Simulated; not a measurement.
# UHF/STO-3G run of CHSe (SMILES [CH]=[Se])

What is the electronic atomisation energy of CHSe at UHF/STO-3G? 

The results are computed with an electronic-structure code.

59 further runs of the same task are left out: 5 that didn't finish, 54 set aside as unsound or not needed.

## Step 1: The system as given

CHSe has 3 atoms, charge 0, and is taken as a doublet. SMILES: `[CH]=[Se]`. Geometry: a GFN2-xTB relaxation, a rough one for these elements and not checked as a minimum.

Bond lengths: C1–Se2 1.695 Å, C1–H3 1.077 Å. Angles: Se2–C1–H3 129.0°.

## Step 2: A single-point energy at UHF/STO-3G

File job.yaml:

```yaml
crystal:
  periodic: [false, false, false]
  atoms:
    - {symbol: C, position_ang: [-0.361730, 0.176040, -0.175970]}
    - {symbol: Se, position_ang: [1.050190, 0.631980, 0.644060]}
    - {symbol: H, position_ang: [-0.688460, -0.808020, -0.468090]}
basis:
  gaussian: {orbitals: STO-3G}
magnetization: {spin_polarized: true, initial_magnetization: 1}
hamiltonian: {xc: hf}
accuracy: high
```

Command:

```console
$ dft run job.yaml --threads 1 --pin off --max-ram 2610MiB --events-out events.jsonl --progress --plain --runs-dir runs
```

Standard output:

```text
Warning: RAYON_NUM_THREADS=1 ignored (pool sized by the plan → 1); use --threads N
Functional definition: HF
  name "HF"
  exchange = exact_x
  correlation = 0
322 factors; integrals over basis functions are off by at most 1.0e-8 eV
mean field evaluation 1: about -65616.4288 eV, gradient 1.3e1 eV
mean field evaluation 2: about -65616.4724 eV, gradient 1.3e1 eV
mean field evaluation 4: about -65617.9057 eV, gradient 1.7e0 eV
mean field evaluation 8: about -65617.9754 eV, gradient 8.3e-1 eV
mean field evaluation 16: about -65618.6265 eV, gradient 2.8e-8 eV
mean field evaluation 32: about -65618.6265 eV, gradient 1.7e-8 eV
mean field evaluation 64: about -65616.1912 eV, gradient 8.0e0 eV
mean field -65618.62654417 eV, -2411.4400475958 hartree, gradient 2.7e-8 eV, S^2 1.322588; 4 other end points of the search recorded, 0 dependent functions left out
reference -65618.62654417 eV, -2411.4400475958 hartree; 21, 20 occupied and 3, 4 virtual orbitals, 322 factors
Total energy: -65618.62654417 eV, -2411.4400475958 hartree
```

Run time: 0.28 s. Hardware: 1 thread of Arm Neoverse V2, shared host.

## Step 3: The C atom, same level

File run.yaml:

```yaml
crystal:
  periodic: [false, false, false]
  atoms:
    - {symbol: C, position_ang: [0.000000, 0.000000, 0.000000]}
basis:
  gaussian: {orbitals: STO-3G}
magnetization: {spin_polarized: true, initial_magnetization: 2}
hamiltonian: {xc: hf}
accuracy: high
```

Command:

```console
$ dft run run.yaml --threads 1 --pin off --max-ram 2610MiB --events-out events.jsonl --progress --plain --runs-dir runs
```

Standard output:

```text
Warning: RAYON_NUM_THREADS=1 ignored (pool sized by the plan → 1); use --threads N
[... 4 set-up lines as earlier in the session ...]
15 factors; integrals over basis functions are off by at most 9.8e-10 eV
mean field evaluation 1: about -1012.2198 eV, gradient 0.0e0 eV
mean field evaluation 2: about -1012.2198 eV, gradient 0.0e0 eV
mean field -1012.21982732 eV, -37.1983925466 hartree, gradient 0.0e0 eV, S^2 2.000000; 2 other end points of the search recorded, 0 dependent functions left out
reference -1012.21982732 eV, -37.1983925466 hartree; 4, 2 occupied and 1, 3 virtual orbitals, 15 factors
Total energy: -1012.21982732 eV, -37.1983925466 hartree
```

Wall time 0.02 s (1 thread of Arm Neoverse V2, shared host).

## Step 4: The H atom

File job.yaml:

```yaml
crystal:
  periodic: [false, false, false]
  atoms:
    - {symbol: H, position_ang: [0.000000, 0.000000, 0.000000]}
basis:
  gaussian:
    orbitals: STO-3G
magnetization:
  spin_polarized: true
  initial_magnetization: 1
hamiltonian:
  xc: hf
accuracy: high
```

Command:

```console
$ dft run job.yaml --threads 1 --pin off --max-ram 2610MiB --events-out events.jsonl --progress --plain --runs-dir runs
```

Standard output:

```text
Warning: RAYON_NUM_THREADS=1 ignored (pool sized by the plan → 1); use --threads N
[... 4 set-up lines as earlier in the session ...]
1 factors; integrals over basis functions are off by at most 4.6e-10 eV
mean field evaluation 1: about -12.6963 eV, gradient 0.0e0 eV
mean field evaluation 2: about -12.6963 eV, gradient 0.0e0 eV
mean field -12.69633895 eV, -0.4665818504 hartree, gradient 0.0e0 eV, S^2 0.750000; 0 other end points of the search recorded, 0 dependent functions left out
reference -12.69633895 eV, -0.4665818504 hartree; 1, 0 occupied and 0, 1 virtual orbitals, 1 factors
Total energy: -12.69633895 eV, -0.4665818504 hartree
```

Run time: 0.02 s. Hardware: 1 thread of Arm Neoverse V2, shared host.

## Step 5: The Se atom, same level

File molecule.yaml:

```yaml
crystal:
  periodic: [false, false, false]
  atoms:
    - {symbol: Se, position_ang: [0.000000, 0.000000, 0.000000]}
basis:
  gaussian:
    orbitals: STO-3G
accuracy: high
hamiltonian:
  xc: hf
magnetization:
  spin_polarized: true
  initial_magnetization: 2
total_charge: 0
```

Run the same way, it converges to -2373.52734 Eh (log not shown).

## Step 6: What came out

Level: UHF/STO-3G.

| quantity | value |
| --- | --- |
| molecule: total energy | -2411.44005 Eh |
| molecule: ⟨S²⟩ | 1.323 |
| C atom: total energy | -37.19839 Eh |
| C atom: ⟨S²⟩ | 2.000 |
| H atom: total energy | -0.46658 Eh |
| H atom: ⟨S²⟩ | 0.750 |
| Se atom: total energy | -2373.52734 Eh |
| Se atom: ⟨S²⟩ | 2.000 |
| electronic atomisation energy | 6.741 eV |

Taking the molecule apart into free atoms costs 6.74 eV (650 kJ/mol), before zero-point energy and without spin-orbit coupling. Hartree–Fock lacks the correlation of the bonding pairs, which as a rule makes this value much too low; in minimal bases other errors can mask that. In a minimal basis such a difference can be off by several eV, whatever the method. ⟨S²⟩ (molecule) is 1.32 where a pure doublet has 0.75: the reference is spin-contaminated.
